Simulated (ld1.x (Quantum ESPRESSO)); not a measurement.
# Hf: generating and testing a PAW potential

Do these settings give a usable potential? It is generated, then checked for transferability, scattering, ghosts and hardness.

The numbers are computed with ld1.x (Quantum ESPRESSO) 7.5 (PBE, scalar-relativistic, spin-unpolarised reference atom).

## Step 1: Starting point

Typed settings, in words:

| Property | Result |
| --- | --- |
| element | hafnium (Hf, Z = 72) |
| type | PAW |
| frozen core | [Kr] 4d10 |
| valence charge | 26 |
| reference configuration | 4f14 5s2 5p6 5d1 6s0 6p0 (charge +3) |
| partial waves | 5s (bound): rcut 1.45, rcutus 1.65 bohr; 6s (bound, empty): rcut 1.45, rcutus 1.65 bohr; 5p (bound): rcut 2.30, rcutus 2.60 bohr; 6p (bound, empty): rcut 2.30, rcutus 2.60 bohr; 5d (bound): rcut 1.60, rcutus 2.10 bohr; 5d channel at 2.45 Ry: rcut 1.60, rcutus 2.10 bohr; 4f (bound): rcut 0.75, rcutus 0.85 bohr; 4f channel at -2.7 Ry: rcut 0.75, rcutus 0.85 bohr |
| local potential | all-electron potential smoothed inside 1.55 bohr (lloc = -2) |
| core correction | not asked for |
| augmentation charge | PSQ, radius 0.80 bohr |

An earlier all-electron run gives the scale for the radii.

All-electron outer shells of the reference configuration (PBE, scalar-relativistic, ld1.x):

```
shell  level (eV)  outermost node (bohr)  outermost maximum (bohr)
   4p     -406.42                   0.25                      0.46
   4d     -234.02                   0.23                      0.47
   5s      -94.27                   0.55                      1.01
   5p      -62.51                   0.60                      1.16
   4f      -44.15                      –                      0.45
   5d      -27.13                   0.66                      1.57
   6s      -25.96                   1.34                      2.55
   6p      -19.30                   1.58                      3.08
```

## Step 2: The generation run

Hf.in

```
 &input
   title='Hf', zed=72., rel=1, dft='PBE', iswitch=3,
   config='[Xe] 4f14 5d1 6s0 6p0',
   nld=4, rlderiv=2.85, eminld=-9.0, emaxld=5.0, deld=0.04
 /
 &inputp
   pseudotype=3, lpaw=.true., tm=.true., lloc=-2, rcloc=1.55,
   nlcc=.false.,
   which_augfun='PSQ', rmatch_augfun=0.80,
   file_pseudopw='Hf.UPF', file_wfcaegen='ae.wfc', file_wfcncgen='nc.wfc', file_beta='beta', file_chi='chi', file_wfcusgen='us.wfc'
 /
8
5S  1  0   2.00   0.00  1.45  1.65  0.0
6S  2  0   0.00   0.00  1.45  1.65  0.0
5P  2  1   6.00   0.00  2.30  2.60  0.0
6P  3  1   0.00   0.00  2.30  2.60  0.0
5D  3  2   1.00   0.00  1.60  2.10  0.0
5D  3  2   0.00   2.45  1.60  2.10  0.0
4F  4  3  14.00   0.00  0.75  0.85  0.0
4F  4  3   0.00  -2.70  0.75  0.85  0.0
 &test
   configts(1)='4f14 5s2 5p6 5d1 6s0 6p0'
 /
```

Command:

```bash
$ ld1.x < Hf.in > Hf.out
```

The output, Hf.out (without the banner and most projector matrices):

```text
     Program LD1 v.7.5
     --------------------------- All-electron run ----------------------------

     Hf
     scalar relativistic calculation

     atomic number is 72.00
     dft =PBE   lsd =0 sic =0 latt =0  beta=0.20 tr2=1.0E-14
     Exchange-correlation= PBE
                           (   1   4   3   4   0   0   0)
     mesh =1271 r(mesh) =  99.31870 a.u. xmin = -7.00 dx = 0.01250
     1 Ry =  13.60569312 eV, c = 137.03599908

     n l     nl                  e(Ry)          e(Ha)          e(eV)
     1 0     1S 1( 2.00)     -4800.6315     -2400.3158    -65315.9192
     2 0     2S 1( 2.00)      -822.6619      -411.3309    -11192.8850
     2 1     2P 1( 6.00)      -722.5326      -361.2663     -9830.5564
     3 0     3S 1( 2.00)      -188.9944       -94.4972     -2571.4002
     3 1     3P 1( 6.00)      -159.0862       -79.5431     -2164.4777
     4 0     4S 1( 2.00)       -39.6803       -19.8401      -539.8778
     4 1     4P 1( 6.00)       -29.8711       -14.9356      -406.4174
     3 2     3D 1(10.00)      -123.7117       -61.8559     -1683.1839
     5 0     5S 1( 2.00)        -6.9285        -3.4642       -94.2665
     5 1     5P 1( 6.00)        -4.5944        -2.2972       -62.5102
     4 2     4D 1(10.00)       -17.2002        -8.6001      -234.0210
     4 3     4F 1(14.00)        -3.2449        -1.6225       -44.1498
     5 2     5D 1( 1.00)        -1.9937        -0.9969       -27.1263
     6 0     6S 1( 0.00)        -1.9080        -0.9540       -25.9592
     6 1     6P 1( 0.00)        -1.4186        -0.7093       -19.3009

     final scf error:  7.3E-15 reached in  32 iterations

     Etot =  -30153.212710 Ry,  -15076.606355 Ha, -410255.358809 eV

     Ekin =   33043.441131 Ry,   16521.720566 Ha,  449578.919763 eV
     Encl =  -74254.402047 Ry,  -37127.201024 Ha,-1010282.607287 eV
     Eh   =   11671.513936 Ry,    5835.756968 Ha,  158799.036890 eV
     Exc  =    -613.765730 Ry,    -306.882865 Ha,   -8350.708174 eV

     normalization and overlap integrals

     s(1S/1S) =  1.000000  <r> =   0.0190  <r2> =    0.0005  r(max) =   0.0120
     s(2S/2S) =  1.000000  <r> =   0.0804  <r2> =    0.0076  r(max) =   0.0679
     s(2P/2P) =  1.000000  <r> =   0.0717  <r2> =    0.0063  r(max) =   0.0556
     s(3S/3S) =  1.000000  <r> =   0.2086  <r2> =    0.0498  r(max) =   0.1917
     s(3P/3P) =  1.000000  <r> =   0.2085  <r2> =    0.0504  r(max) =   0.1893
     s(4S/4S) =  1.000000  <r> =   0.4682  <r2> =    0.2475  r(max) =   0.4375
     s(4P/4P) =  1.000000  <r> =   0.4977  <r2> =    0.2818  r(max) =   0.4599
     s(3D/3D) =  1.000000  <r> =   0.1890  <r2> =    0.0419  r(max) =   0.1550
     s(5S/5S) =  1.000000  <r> =   1.1302  <r2> =    1.4354  r(max) =   1.0109
     s(5P/5P) =  1.000000  <r> =   1.3226  <r2> =    1.9803  r(max) =   1.1599
     s(4D/4D) =  1.000000  <r> =   0.5352  <r2> =    0.3324  r(max) =   0.4716
     s(4F/4F) =  1.000000  <r> =   0.6733  <r2> =    0.5835  r(max) =   0.4542
     s(5D/5D) =  1.000000  <r> =   1.9389  <r2> =    4.3559  r(max) =   1.5657
     s(6S/6S) =  1.000000  <r> =   2.7810  <r2> =    8.6163  r(max) =   2.5493
     s(6P/6P) =  1.000000  <r> =   3.3459  <r2> =   12.4797  r(max) =   3.0751

     ------------------------ End of All-electron run ------------------------

     --------------------- Generating PAW atomic setup --------------------

      Generating local potential from pseudized AE potential:
      Matching radius rcloc =   1.5500
      Enforcing V''(0)=0 (lloc=-2)

      Local pseudo, rcloc= 1.566 Estimated cut-off energy=    12.77 Ry

      Computing core charge for PAW:

       r > 0.37 : true rho core
       r < 0.37 : rho core = a sin(br)/r    a= 119.29  b=   4.66

      Integrated core pseudo-charge :  22.02
      Wfc-us  5S rcutus= 1.646  Estimated cut-off energy=    19.85 Ry
      Wfc-us  6S rcutus= 1.646  Estimated cut-off energy=    39.10 Ry
      Wfc-us  5P rcutus= 2.581  Estimated cut-off energy=    13.39 Ry
      Wfc-us  6P rcutus= 2.581  Estimated cut-off energy=    10.49 Ry
      Wfc-us  5D rcutus= 2.113  Estimated cut-off energy=    25.74 Ry
      Wfc-us  5D rcutus= 2.113  Estimated cut-off energy=    48.15 Ry
      Wfc-us  4F rcutus= 0.859  Estimated cut-off energy=   213.65 Ry
      Wfc-us  4F rcutus= 0.859  Estimated cut-off energy=   217.16 Ry

     Required augmentation: PSQ   radius:    0.800000

     Q pseudized with Bessel functions
     Expected ecutrho=     899.3883 due to l1=  3   l2=  3

     Estimated PAW energy =-1148.955529 Ryd

     The PAW screened D coefficients
     7.15786     3.15162     0.00000     0.00000     0.00000     0.00000
     0.00000     0.00000
     3.15162     1.35162     0.00000     0.00000     0.00000     0.00000
     0.00000     0.00000
     0.00000     0.00000    -2.37055    -0.95119     0.00000     0.00000
     0.00000     0.00000
     0.00000     0.00000    -0.95119     0.12938     0.00000     0.00000
     0.00000     0.00000
     0.00000     0.00000     0.00000     0.00000    -0.03183     0.41377
     0.00000     0.00000
     0.00000     0.00000     0.00000     0.00000     0.41377    -0.71203
     0.00000     0.00000
     0.00000     0.00000     0.00000     0.00000     0.00000     0.00000
   -16.20973    -9.10349
     0.00000     0.00000     0.00000     0.00000     0.00000     0.00000
    -9.10349    -5.12073

     The PAW descreened D coefficients (US)
    -0.64014    -0.62303     0.00000     0.00000     0.00000     0.00000
     0.00000     0.00000
    -0.62303    -0.52035     0.00000     0.00000     0.00000     0.00000
     0.00000     0.00000
     0.00000     0.00000     4.07655     2.77231     0.00000     0.00000
     0.00000     0.00000
     0.00000     0.00000     2.77231     1.40923     0.00000     0.00000
     0.00000     0.00000
     0.00000     0.00000     0.00000     0.00000     0.57734    -0.41386
     0.00000     0.00000
     0.00000     0.00000     0.00000     0.00000    -0.41386    -3.81616
     0.00000     0.00000
     0.00000     0.00000     0.00000     0.00000     0.00000     0.00000
    -7.79811    -4.20774
     0.00000     0.00000     0.00000     0.00000     0.00000     0.00000
    -4.20774    -2.27043

     ------------------- End of pseudopotential generation -------------------

     [... the all-electron block is printed once more ...]


     Computing logarithmic derivative in   2.83517
     Computing logarithmic derivative in   2.83517
     Computing the partial wave expansion
     R is outside the sphere for l=    0 j= 0.00
     R is outside the sphere for l=    0 j= 0.00
     R is outside the sphere for l=    1 j= 0.00
     R is outside the sphere for l=    1 j= 0.00
     R is outside the sphere for l=    2 j= 0.00
     R is outside the sphere for l=    2 j= 0.00
     R is outside the sphere for l=    3 j= 0.00
     R is outside the sphere for l=    3 j= 0.00

     ---------------------- Testing the pseudopotential ----------------------

     Hf
     scalar relativistic calculation

     atomic number is 72.00   valence charge is 26.00
     dft = SLA  PW   PBX  PBC   lsd =0 sic =0 latt =0  beta=0.20 tr2=1.0E-14
     mesh =1271 r(mesh) =  99.31870 xmin = -7.00 dx = 0.01250

     n l     nl             e AE (Ry)        e PS (Ry)    De AE-PS (Ry)
     4 3     4F   1(14.00)       -3.24495       -3.24496        0.00001
     1 0     5S   1( 2.00)       -6.92846       -6.92846        0.00000
     2 1     5P   1( 6.00)       -4.59441       -4.59441        0.00000
     3 2     5D   1( 1.00)       -1.99375       -1.99375        0.00000
     2 0     6S   1( 0.00)       -1.90796       -1.90796       -0.00001
     3 1     6P   1( 0.00)       -1.41859       -1.41859        0.00000

     eps = 5.8E-17  iter =  4

     Etot =  -30153.212710 Ry,  -15076.606355 Ha, -410255.358809 eV
     Etotps = -1148.955544 Ry,    -574.477772 Ha,  -15632.336544 eV

     Ekin =    1076.238986 Ry,     538.119493 Ha,   14642.977376 eV
     Encl =   -2144.765265 Ry,   -1072.382633 Ha,  -29181.018023 eV
     Ehrt =     533.336448 Ry,     266.668224 Ha,    7256.412044 eV
     Ecxc =    -613.765713 Ry,    -306.882857 Ha,   -8350.707941 eV

     ---------------------- End of pseudopotential test ----------------------
```

It took 3.3 s on 1 thread, shared host. This counts the later configuration tests of the new file too.

Partial waves on a coarse radial grid (AE all-electron, PS pseudo):

```tsv
r (bohr)	6p AE	6p PS
0.130	-0.1224	-0.0012
0.260	0.0518	-0.0045
0.390	0.1995	-0.0091
0.520	0.0905	-0.0135
0.650	-0.0967	-0.0161
0.780	-0.2466	-0.0151
0.910	-0.3254	-0.0085
1.040	-0.3370	0.0052
1.170	-0.2966	0.0272
1.300	-0.2210	0.0584
1.430	-0.1247	0.0986
1.560	-0.0188	0.1472
1.690	0.0884	0.2030
1.820	0.1913	0.2638
1.950	0.2861	0.3274
2.080	0.3707	0.3909
2.210	0.4437	0.4517
2.340	0.5049	0.5070
2.470	0.5543	0.5545
2.600	0.5923	0.5923
2.730	0.6198	0.6198
2.860	0.6375	0.6375
2.990	0.6465	0.6465
3.120	0.6477	0.6477
3.250	0.6421	0.6421
3.380	0.6309	0.6309
```

## Step 3: Configuration tests

Hf.test.in

```
 &input
   title='Hf', zed=72., rel=1, dft='PBE', iswitch=2,
   config='[Xe] 4f14 5d1 6s0 6p0'
 /
 &test
   file_pseudo='Hf.UPF', nconf=8,
   configts(1)='4f14 5s2 5p6 5d1 6s0 6p0',
   configts(2)='4f14 5s2 5p6 5d2 6s2 6p0',
   configts(3)='4f14 5s2 5p6 5d2 6s1 6p0',
   configts(4)='4f14 5s2 5p6 5d2 6s0 6p0',
   configts(5)='4f14 5s2 5p6 5d1 6s2 6p1',
   configts(6)='4f14 5s2 5p6 5d2 6s0 6p2',
   configts(7)='4f14 5s1 5p6 5d2 6s2 6p0',
   configts(8)='4f14 5s2 5p6 5d3 6s1 6p0'
 /
```

Command:

```bash
$ ld1.x < Hf.test.in > Hf.test.out
```

Hf.test.out, the pseudopotential blocks:

```text
     ---------------------- Testing the pseudopotential ----------------------

     Hf
     scalar relativistic calculation

     atomic number is 72.00   valence charge is 26.00
     dft =SLA  PW   PBX  PBC   lsd =0 sic =0 latt =0  beta=0.20 tr2=1.0E-14
     mesh =1271 r(mesh) =  99.31870 xmin = -7.00 dx = 0.01250

     n l     nl             e AE (Ry)        e PS (Ry)    De AE-PS (Ry)
     4 3     4F   1(14.00)       -3.24495       -3.24496        0.00001
     1 0     5S   1( 2.00)       -6.92846       -6.92846        0.00000
     2 1     5P   1( 6.00)       -4.59441       -4.59441        0.00000
     3 2     5D   1( 1.00)       -1.99375       -1.99375        0.00000
     2 0     6S   1( 0.00)       -1.90796       -1.90796       -0.00001
     3 1     6P   1( 0.00)       -1.41859       -1.41859        0.00000

     eps = 4.6E-16  iter =  4

     Etot =  -30153.212710 Ry,  -15076.606355 Ha, -410255.358809 eV
     Etotps = -1148.955544 Ry,    -574.477772 Ha,  -15632.336546 eV

     Ekin =    1076.238987 Ry,     538.119493 Ha,   14642.977378 eV
     Encl =   -2144.765266 Ry,   -1072.382633 Ha,  -29181.018028 eV
     Ehrt =     533.336448 Ry,     266.668224 Ha,    7256.412045 eV
     Ecxc =    -613.765713 Ry,    -306.882857 Ha,   -8350.707941 eV

     ---------------------- End of pseudopotential test ----------------------

     ---------------------- Testing the pseudopotential ----------------------

     Hf
     scalar relativistic calculation

     atomic number is 72.00   valence charge is 26.00
     dft =SLA  PW   PBX  PBC   lsd =0 sic =0 latt =0  beta=0.20 tr2=1.0E-14
     mesh =1271 r(mesh) =  99.31870 xmin = -7.00 dx = 0.01250

     n l     nl             e AE (Ry)        e PS (Ry)    De AE-PS (Ry)
     4 3     4F   1(14.00)       -1.23733       -1.23737        0.00004
     1 0     5S   1( 2.00)       -4.92555       -4.92524       -0.00031
     2 1     5P   1( 6.00)       -2.61460       -2.61404       -0.00057
     3 2     5D   1( 2.00)       -0.19761       -0.19726       -0.00036
     2 0     6S   1( 2.00)       -0.37544       -0.37540       -0.00004
     3 1     6P   1( 0.00)       -0.10262       -0.10294        0.00032

     eps = 3.1E-15  iter = 19

     Etot =  -30156.442974 Ry,  -15078.221487 Ha, -410299.308785 eV
     Etotps = -1152.186335 Ry,    -576.093167 Ha,  -15676.293694 eV
     dEtot_ae =      -3.230264 Ry
     dEtot_ps =      -3.230791 Ry,   Delta E=       0.000527 Ry

     Ekin =    1079.255986 Ry,     539.627993 Ha,   14684.025751 eV
     Encl =   -2198.135619 Ry,   -1099.067810 Ha,  -29907.158677 eV
     Ehrt =     581.844484 Ry,     290.922242 Ha,    7916.397500 eV
     Ecxc =    -615.151187 Ry,    -307.575593 Ha,   -8369.558268 eV

     ---------------------- End of pseudopotential test ----------------------

     ---------------------- Testing the pseudopotential ----------------------

     Hf
     scalar relativistic calculation

     atomic number is 72.00   valence charge is 26.00
     dft =SLA  PW   PBX  PBC   lsd =0 sic =0 latt =0  beta=0.20 tr2=1.0E-14
     mesh =1271 r(mesh) =  99.31870 xmin = -7.00 dx = 0.01250

     n l     nl             e AE (Ry)        e PS (Ry)    De AE-PS (Ry)
     4 3     4F   1(14.00)       -1.74661       -1.74639       -0.00023
     1 0     5S   1( 2.00)       -5.43473       -5.43435       -0.00038
     2 1     5P   1( 6.00)       -3.12470       -3.12397       -0.00073
     3 2     5D   1( 2.00)       -0.67663       -0.67629       -0.00035
     2 0     6S   1( 1.00)       -0.80664       -0.80651       -0.00013
     3 1     6P   1( 0.00)       -0.46737       -0.46761        0.00024

     eps = 5.0E-16  iter = 19

     Etot =  -30155.856735 Ry,  -15077.928367 Ha, -410291.332597 eV
     Etotps = -1151.599955 Ry,    -575.799977 Ha,  -15668.315584 eV
     dEtot_ae =      -2.644025 Ry
     dEtot_ps =      -2.644411 Ry,   Delta E=       0.000386 Ry

     Ekin =    1078.507222 Ry,     539.253611 Ha,   14673.838298 eV
     Encl =   -2184.225497 Ry,   -1092.112749 Ha,  -29717.901824 eV
     Ehrt =     568.941738 Ry,     284.470869 Ha,    7740.846698 eV
     Ecxc =    -614.823418 Ry,    -307.411709 Ha,   -8365.098756 eV

     ---------------------- End of pseudopotential test ----------------------

     ---------------------- Testing the pseudopotential ----------------------

     Hf
     scalar relativistic calculation

     atomic number is 72.00   valence charge is 26.00
     dft =SLA  PW   PBX  PBC   lsd =0 sic =0 latt =0  beta=0.20 tr2=1.0E-14
     mesh =1271 r(mesh) =  99.31870 xmin = -7.00 dx = 0.01250

     n l     nl             e AE (Ry)        e PS (Ry)    De AE-PS (Ry)
     4 3     4F   1(14.00)       -2.34532       -2.34499       -0.00034
     1 0     5S   1( 2.00)       -6.03295       -6.03265       -0.00031
     2 1     5P   1( 6.00)       -3.72086       -3.72015       -0.00072
     3 2     5D   1( 2.00)       -1.22774       -1.22753       -0.00020
     2 0     6S   1( 0.00)       -1.28626       -1.28611       -0.00015
     3 1     6P   1( 0.00)       -0.88327       -0.88328        0.00001

     eps = 5.2E-15  iter = 15

     Etot =  -30154.814546 Ry,  -15077.407273 Ha, -410277.152887 eV
     Etotps = -1150.557574 Ry,    -575.278787 Ha,  -15654.133274 eV
     dEtot_ae =      -1.601835 Ry
     dEtot_ps =      -1.602030 Ry,   Delta E=       0.000195 Ry

     Ekin =    1077.305188 Ry,     538.652594 Ha,   14657.483784 eV
     Encl =   -2167.741881 Ry,   -1083.870940 Ha,  -29493.630800 eV
     Ehrt =     554.345980 Ry,     277.172990 Ha,    7542.261282 eV
     Ecxc =    -614.466861 Ry,    -307.233430 Ha,   -8360.247539 eV

     ---------------------- End of pseudopotential test ----------------------
```

4 tests gave no usable energy difference (4f14 5s2 5p6 5d1 6s2 6p1; 4f14 5s2 5p6 5d2 6s0 6p2; 4f14 5s1 5p6 5d2 6s2 6p0; 4f14 5s2 5p6 5d3 6s1 6p0); the test run stopped with "negative rho".

Excitation and ionisation energies from 4f14 5s2 5p6 5d1 6s0 6p0, with the error of the potential. The frozen-core shift comes from a second all-electron run, not shown, with the core orbitals held at their reference shape; it is that run's ΔE less the relaxed one.

```tsv
valence configuration	charge	ΔE all-electron (eV)	error AE − PS (meV)	frozen-core shift (meV)
4f14 5s2 5p6 5d2 6s2 6p0	0	-43.950	+7.2	-9.8
4f14 5s2 5p6 5d2 6s1 6p0	+1	-35.974	+5.3	-6.9
4f14 5s2 5p6 5d2 6s0 6p0	+2	-21.794	+2.7	-2.6
```

## Step 4: Scattering by logarithmic derivatives

Taken from the files of the generation run. The phase is arctan(r·u′/u) with u = r·R, unwrapped, with energies in Ry. A pole is an energy at which the radial function vanishes at the test radius. The pseudo phase is shifted by a multiple of π to meet the all-electron one at the reference energy. Levels narrower than the energy grid can be missing from the poles. Left out: d, where the overlap operator is not positive , so their phases aren't trusted. The last column is the largest difference on the grid between −1 and +1 Ry.

| channel | radius (bohr) | reference (Ry) | poles AE | poles PS | window around the reference with phases within 0.05 rad (Ry) | largest difference near zero (rad) |
| --- | --- | --- | --- | --- | --- | --- |
| s | 2.83 | -1.91 | -6.91, 0.00 | -6.91, -0.02 | below 2.3 | 0.005 |
| p | 2.83 | -1.42 | -4.53, 1.49 | -4.53, 1.18 | below 1.9 | 0.022 |
| f | 2.83 | -3.24 | -3.24, 1.61 | -3.24, 1.61 | below 3.9 | 0.000 |

Phases (rad) along the scan:

```tsv
E (Ry)	p AE	p PS	f AE	f PS
-9.00	1.433	1.433	1.447	1.447
-8.52	1.428	1.427	1.443	1.443
-8.04	1.421	1.421	1.439	1.439
-7.56	1.414	1.414	1.434	1.434
-7.08	1.406	1.405	1.429	1.429
-6.60	1.395	1.394	1.423	1.423
-6.12	1.381	1.381	1.416	1.416
-5.64	1.361	1.360	1.409	1.409
-5.16	1.321	1.320	1.399	1.399
-4.68	0.491	0.484	1.389	1.389
-4.20	-1.738	-1.739	1.376	1.376
-3.72	-1.797	-1.798	1.358	1.358
-3.24	-1.845	-1.846	-1.552	-1.552
-2.76	-1.907	-1.909	-1.818	-1.818
-2.28	-2.010	-2.011	-1.857	-1.857
-1.80	-2.222	-2.223	-1.912	-1.912
-1.32	-2.816	-2.817	-2.008	-2.008
-0.84	-3.873	-3.882	-2.217	-2.217
-0.36	-4.345	-4.357	-2.873	-2.874
0.12	-4.524	-4.539	-4.029	-4.029
0.60	-4.616	-4.635	-4.455	-4.454
1.08	-4.675	-4.701	-4.615	-4.615
1.56	-4.718	-4.755	-4.705	-4.704
2.04	-4.755	-4.812	-4.772	-4.771
2.52	-4.791	-4.887	-4.837	-4.835
3.00	-4.830	-5.024	-4.920	-4.916
3.48	-4.877	-5.452	-5.064	-5.053
3.96	-4.946	-6.950	-5.467	-5.416
4.44	-5.066	-7.510	-6.780	-6.656
4.92	-5.358	-7.662	-7.443	-7.405
```

## Step 5: Plane-wave convergence, by spherical Bessel functions

A separate test, outside the generator: the pseudo-atom's Hamiltonian at the reference potential is diagonalised in spherical Bessel functions j_l(qr) that vanish at 20 bohr, with q² up to the cutoff.

No cutoffs are read. The overlap operator is not positive in d (lowest eigenvalue -0.293), so the test is not defined there. The ghost test is not conclusive.

## Step 6: Summary of results

| quantity | value |
| --- | --- |
| cutoffs | not determined |
| bound ghosts | not determined |
| largest test error (AE − PS) | +7.2 meV, for 4f14 5s2 5p6 5d2 6s2 6p0 (4 tests unsolved) |
| largest phase difference near zero energy, channels read | 0.022 rad |
| lowest eigenvalue of the overlap (Bessel basis) | -0.293 (d) |
| density cutoff estimated by the generator | 899 Ry |

In words: The overlap operator is not positive definite in d, so a plane-wave run would break down once the basis is large enough. By total energies transferability is good where solved: the largest error is 7.2 meV on 43.9 eV, for 4f14 5s2 5p6 5d2 6s2 6p0. Freezing the core accounts for most of it. The test run broke off, so later configurations gave nothing; the verdict rests on few tests. No cutoffs are read. Ghosts could not be judged. Near zero energy the phases of the channels with partial waves that could be evaluated agree within 0.022 rad.
